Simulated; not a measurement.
# CH6MgOSi: the cost of one run

The runs use an electronic-structure code, Gaussian basis; PBE0-D4/def2-TZVP structures, single points in def2-TZVPP, no counterpoise correction.

Levels: SPW92, PBE-D4, BLYP-D4, r2SCAN-D4, B97M-V, PBE0-D4, B3LYP-D4, r2SCAN0-D4, BHLYP-D4, CAM-B3LYP-D4, wB97X-V, wB97M-V, B2PLYP, PBE-QIDH, RPA on PBE, Hartree-Fock, MP2, CCSD, CCSD(T).

Cores are frozen in the correlated methods. The outer core shell of Li, Na, Mg and K is correlated. B3LYP uses VWN-RPA correlation. B2PLYP carries no dispersion term here.

94 further runs of the same task are left out: 94 set aside as unsound or not needed.

## Step 1: Starting geometry

The complex: 12 atoms, charge 0, spin multiplicity 1.

Atoms are counted from 1 here; the program's logs count them from 0.

Bond lengths: Mg1–C3 2.070 Å, Mg1–O5 1.805 Å, H2–H4 0.752 Å, C3–H7 1.095 Å, C3–H8 1.094 Å, C3–H9 1.095 Å, O5–Si6 1.608 Å, Si6–H10 1.494 Å, Si6–H11 1.495 Å, Si6–H12 1.494 Å. Angles: C3–Mg1–O5 173.3°, Mg1–C3–H7 111.5°, Mg1–C3–H8 112.1°, Mg1–C3–H9 111.5°, H7–C3–H8 107.1°, H7–C3–H9 107.1°, H8–C3–H9 107.1°, Mg1–O5–Si6 178.9°, O5–Si6–H10 111.8°, O5–Si6–H11 111.4°, O5–Si6–H12 111.8°, H10–Si6–H11 107.2°, H10–Si6–H12 107.3°, H11–Si6–H12 107.2°.

Geometry (Å):

```xyz
12
charge 0, multiplicity 1
Mg    0.26862   -0.36959    0.57397
H     0.60302   -1.68792   -1.48839
C     1.16082   -1.82510    1.74421
H     0.26035   -1.07006   -1.74695
O    -0.53595    1.00953   -0.26863
Si   -1.25630    2.25171   -0.99284
H     2.19941   -1.99982    1.44531
H     1.17161   -1.55284    2.80375
H     0.63698   -2.78294    1.66242
H    -2.64167    2.46639   -0.47710
H    -1.36328    2.03510   -2.46828
H    -0.50362    3.52552   -0.78738
```

Its parts: CH₆MgOSi holds atoms 1, 3, 5, 6, 7, 8, 9, 10, 11, 12; H₂ holds atoms 2, 4. Each part counts its atoms afresh in its own runs.

## Step 2: Relaxing CH₆MgOSi alone

The input, relax-a/in.yaml:

```yaml
crystal:
  periodic: [false, false, false]
  atoms:
    - {symbol: Mg, position_ang: [0.268621, -0.369587, 0.573970]}
    - {symbol: C, position_ang: [1.160820, -1.825103, 1.744207]}
    - {symbol: O, position_ang: [-0.535949, 1.009534, -0.268628]}
    - {symbol: Si, position_ang: [-1.256300, 2.251714, -0.992839]}
    - {symbol: H, position_ang: [2.199411, -1.999817, 1.445313]}
    - {symbol: H, position_ang: [1.171610, -1.552840, 2.803751]}
    - {symbol: H, position_ang: [0.636984, -2.782939, 1.662421]}
    - {symbol: H, position_ang: [-2.641669, 2.466390, -0.477100]}
    - {symbol: H, position_ang: [-1.363275, 2.035099, -2.468275]}
    - {symbol: H, position_ang: [-0.503617, 3.525524, -0.787376]}
basis:
  gaussian: {orbitals: def2-TZVP}
hamiltonian: {xc: pbe0, dispersion: d4}
relax: {f_tol: 0.005, max_steps: 200}
```

Run with:

```
$ dft run in.yaml --threads 4 --pin off --events-out ev --progress --plain --max-ram 9574MiB
```

**Question.** How long does this run take on 4 threads of Arm Neoverse V1, shared host?

About 22 s.
